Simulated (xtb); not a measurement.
# CH5ClGeP− (SMILES [CH3][Ge-]([PH2])[Cl]): GFN1-xTB, part 2 of 2

xtb 6.7.1. The steps go on from the part before.

## Step 3: Doublet neutral CH5ClGeP

File in.coord:

```
$coord angs
    -0.3626400     1.2934800    -0.5550200  C
    -0.9472800    -0.6367500    -0.1002200  Ge
     1.1375300    -1.1280000     1.0675800  P
    -0.3883200    -1.4945200    -2.1516500  Cl
    -1.0852200     1.7792900    -1.2138600  H
    -0.2911000     1.8926500     0.3549300  H
     0.6069700     1.3185800    -1.0467800  H
     0.7255800    -2.4016100     1.4061200  H
     0.6044800    -0.6231200     2.2389100  H
$end
```

On the command line:

```sh
xtb in.coord --gfn 1 -c 0 -u 1 --grad > out.txt
```

The log of the run:

```text
* xtb version 6.7.1
   ID    Z sym.   atoms
    1    6 C      1
    2   32 Ge     2
    3   15 P      3
    4   17 Cl     4
    5    1 H      5-9

           -------------------------------------------------
          |                Calculation Setup                |
           -------------------------------------------------

          program call               : xtb in.coord --gfn 1 -c 0 -u 1 --grad
          coordinate file            : in.coord
          omp threads                :                     1

           -------------------------------------------------
          |                 G F N 1 - x T B                 |
           -------------------------------------------------

      * Hamiltonian:
        H0-scaling (s, p, d)           1.850000    2.250000    2.000000
        zeta-weighting                 0.000000
      * Dispersion:
        s8                             2.400000
        a1                             0.630000
        a2                             5.000000
        s9                             0.000000
      * Repulsion:
        kExp                           1.500000
        rExp                           1.000000
      * Coulomb:
        alpha                          2.000000
        third order                    atomic
        anisotropic                    false
      * Halogen bond correction:
        rad-scale                      1.300000
        damping                        0.440000

          ...................................................
          :                      SETUP                      :
          :.................................................:
          :  # basis functions                  44          :
          :  # atomic orbitals                  41          :
          :  # shells                           21          :
          :  # electrons                        25          :
          :  # halogen bonds                     1          :
          :  max. iterations                   250          :
          :  Hamiltonian                  GFN1-xTB          :
          :  restarted?                      false          :
          :  GBSA solvation                  false          :
          :  PC potential                    false          :
          :  electronic temp.          300.0000000     K    :
          :  accuracy                    1.0000000          :
          :  -> integral cutoff          0.2500000E+02      :
          :  -> integral neglect         0.1000000E-07      :
          :  -> SCF convergence          0.1000000E-05 Eh   :
          :  -> wf. convergence          0.2000000E-04 e    :
          :  Broyden damping             0.4000000          :
          :  net charge                          0          :
          :  unpaired electrons                  1          :
          ...................................................

 iter      E             dE          RMSdq      gap      omega  full diag
   1    -13.3191868 -0.133192E+02  0.569E+00    4.27       0.0  T
   2    -13.1716034  0.147583E+00  0.493E+00    2.76       1.0  T
   3    -13.3124036 -0.140800E+00  0.323E+00    4.34       1.0  T
   4    -13.4190880 -0.106684E+00  0.105E+00    4.40       1.0  T
   5    -13.4485578 -0.294697E-01  0.138E-01    4.51       1.0  T
   6    -13.4486339 -0.760860E-04  0.720E-02    4.52       1.0  T
   7    -13.4486564 -0.225308E-04  0.205E-02    4.52       1.6  T
   8    -13.4486626 -0.619243E-05  0.392E-03    4.52       8.5  T
   9    -13.4486626 -0.356145E-07  0.594E-04    4.52      56.1  T
  10    -13.4486626 -0.235439E-08  0.164E-04    4.52     203.7  T
  11    -13.4486626  0.253539E-10  0.930E-05    4.52     358.3  T

   *** convergence criteria satisfied after 11 iterations ***

         #    Occupation            Energy/Eh            Energy/eV
      -------------------------------------------------------------
         1        2.0000           -0.8725012             -23.7420
       ...           ...                  ...                  ...
         7        2.0000           -0.5043467             -13.7240
         8        2.0000           -0.4747119             -12.9176
         9        2.0000           -0.4625728             -12.5872
        10        2.0000           -0.4584394             -12.4748
        11        2.0000           -0.4518751             -12.2961
        12        2.0000           -0.4101125             -11.1597
        13        1.0000           -0.3678217             -10.0089 (HOMO)
        14                         -0.2015360              -5.4841 (LUMO)
        15                         -0.1970903              -5.3631
        16                         -0.1943804              -5.2894
        17                         -0.1432103              -3.8970
        18                         -0.1265003              -3.4422
       ...                                ...                  ...
        41                          1.2479051              33.9572
      -------------------------------------------------------------
                  HL-Gap            0.1662857 Eh            4.5249 eV
             Fermi-level           -0.3368229 Eh           -9.1654 eV

 SCC (total)                   0 d,  0 h,  0 min,  0.007 sec
 SCC setup                      ...        0 min,  0.000 sec (  0.782%)
 Dispersion                     ...        0 min,  0.000 sec (  0.315%)
 classical contributions        ...        0 min,  0.000 sec (  0.176%)
 integral evaluation            ...        0 min,  0.002 sec ( 25.151%)
 iterations                     ...        0 min,  0.002 sec ( 28.806%)
 molecular gradient             ...        0 min,  0.003 sec ( 43.248%)
 printout                       ...        0 min,  0.000 sec (  1.436%)

         :::::::::::::::::::::::::::::::::::::::::::::::::::::
         ::                     SUMMARY                     ::
         :::::::::::::::::::::::::::::::::::::::::::::::::::::
         :: total energy             -13.375228087574 Eh    ::
         :: gradient norm              0.063722256785 Eh/a0 ::
         :: HOMO-LUMO gap              4.524864537577 eV    ::
         ::.................................................::
         :: SCC energy               -13.448662611480 Eh    ::
         :: -> electrostatic           0.006930337745 Eh    ::
         :: repulsion energy           0.077180583385 Eh    ::
         :: dispersion energy         -0.003746059479 Eh    ::
         :: halogen bond corr.         0.000000000000 Eh    ::
         :: add. restraining           0.000000000000 Eh    ::
         :: total charge              -0.000000000000 e     ::
         :::::::::::::::::::::::::::::::::::::::::::::::::::::

           -------------------------------------------------
          |                Property Printout                |
           -------------------------------------------------

    * Orbital Energies and Occupations

         #    Occupation            Energy/Eh            Energy/eV
      -------------------------------------------------------------
         1        2.0000           -0.8725012             -23.7420
         2        2.0000           -0.7493565             -20.3910
         3        2.0000           -0.6111642             -16.6306
         4        2.0000           -0.5545121             -15.0890
         5        2.0000           -0.5130305             -13.9603
         6        2.0000           -0.5068714             -13.7927
         7        2.0000           -0.5043467             -13.7240
         8        2.0000           -0.4747119             -12.9176
         9        2.0000           -0.4625728             -12.5872
        10        2.0000           -0.4584394             -12.4748
        11        2.0000           -0.4518751             -12.2961
        12        2.0000           -0.4101125             -11.1597
        13        1.0000           -0.3678217             -10.0089 (HOMO)
        14                         -0.2015360              -5.4841 (LUMO)
        15                         -0.1970903              -5.3631
        16                         -0.1943804              -5.2894
        17                         -0.1432103              -3.8970
        18                         -0.1265003              -3.4422
        19                         -0.1148457              -3.1251
        20                         -0.1058559              -2.8805
        21                         -0.0997883              -2.7154
        22                         -0.0790762              -2.1518
        23                         -0.0373372              -1.0160
        24                         -0.0365400              -0.9943
       ...                                ...                  ...
        41                          1.2479051              33.9572
      -------------------------------------------------------------
                  HL-Gap            0.1662857 Eh            4.5249 eV
             Fermi-level           -0.3368229 Eh           -9.1654 eV

  Mulliken/CM5 charges         n(s)   n(p)   n(d)
     1C    -0.18391 -0.31805   1.062  3.122  0.000
     2Ge    0.28826  0.26907   1.612  1.713  0.386
     3P    -0.01507 -0.20614   1.817  3.125  0.073
     4Cl   -0.25224 -0.24337   1.947  5.311 -0.006
     5H     0.03462  0.08610   0.965  0.000  0.000
     6H     0.02664  0.07853   0.973  0.000  0.000
     7H     0.04382  0.09675   0.956  0.000  0.000
     8H     0.03147  0.12111   0.969  0.000  0.000
     9H     0.02640  0.11601   0.974  0.000  0.000

Wiberg/Mayer (AO) data.
largest (>0.10) Wiberg bond orders for each atom

 ---------------------------------------------------------------------------
     #   Z sym  total        # sym  WBO       # sym  WBO       # sym  WBO
 ---------------------------------------------------------------------------
     1   6 C    3.962 --     6 H    0.973     5 H    0.972     7 H    0.962
                             2 Ge   0.954
     2  32 Ge   3.290 --     4 Cl   1.144     3 P    1.063     1 C    0.954
     3  15 P    3.132 --     2 Ge   1.063     9 H    0.969     8 H    0.966
     4  17 Cl   1.235 --     2 Ge   1.144
     5   1 H    1.005 --     1 C    0.972
     6   1 H    1.006 --     1 C    0.973
     7   1 H    1.005 --     1 C    0.962
     8   1 H    1.006 --     3 P    0.966
     9   1 H    1.007 --     3 P    0.969
 ---------------------------------------------------------------------------

Topologies differ in total number of bonds
Writing topology from bond orders to xtbtopo.mol

 dipole moment from electron density (au)
     X       Y       Z
  -0.5099   0.4145   1.6473  total (Debye):    4.508

           -------------------------------------------------
          | TOTAL ENERGY              -13.375228087574 Eh   |
          | GRADIENT NORM               0.063722256785 Eh/α |
          | HOMO-LUMO GAP               4.524864537577 eV   |
           -------------------------------------------------

------------------------------------------------------------------------
------------------------------------------------------------------------
 total:
 * wall-time:     0 d,  0 h,  0 min,  0.012 sec
 *  cpu-time:     0 d,  0 h,  0 min,  0.012 sec
 * ratio c/w:     1.000 speedup
 SCF:
 * wall-time:     0 d,  0 h,  0 min,  0.007 sec
 *  cpu-time:     0 d,  0 h,  0 min,  0.007 sec
 * ratio c/w:     1.000 speedup
```

Standard error:

```text
normal termination of xtb
```

Run time: 0.029 s. Hardware: 1 thread of Intel Xeon 6975P-C (Granite Rapids), shared host.

## Step 4: Outcome

This closing draws on all 2 parts.

Level: GFN1-xTB.

| quantity | value |
| --- | --- |
| singlet CH5ClGeP−: total energy | -13.64657 Eh |
| singlet CH5ClGeP−: HOMO energy | -4.92 eV |
| singlet CH5ClGeP−: LUMO energy | -0.53 eV |
| singlet CH5ClGeP−: HOMO–LUMO gap | 4.39 eV |
| singlet CH5ClGeP−: dispersion energy | -9.84 kJ/mol |
| singlet CH5ClGeP−: largest force on an atom | 1.279 eV/Å |
| doublet neutral CH5ClGeP: total energy | -13.37523 Eh |
| doublet neutral CH5ClGeP: dipole moment | 4.51 D |
| doublet neutral CH5ClGeP: HOMO energy (partly filled) | -10.01 eV |
| doublet neutral CH5ClGeP: LUMO energy | -5.48 eV |
| doublet neutral CH5ClGeP: dispersion energy | -9.84 kJ/mol |
| doublet neutral CH5ClGeP: largest force on an atom | 2.513 eV/Å |
| vertical detachment energy (to the doublet neutral) | 7.384 eV |

In words: Removing an electron at fixed nuclei costs 7.38 eV (712 kJ/mol). The largest force (singlet CH5ClGeP−) is 1.28 eV/Å: the shape isn't a stationary point for this species at this level. No empirical shift is applied, and without it xTB methods put this difference several eV too high.
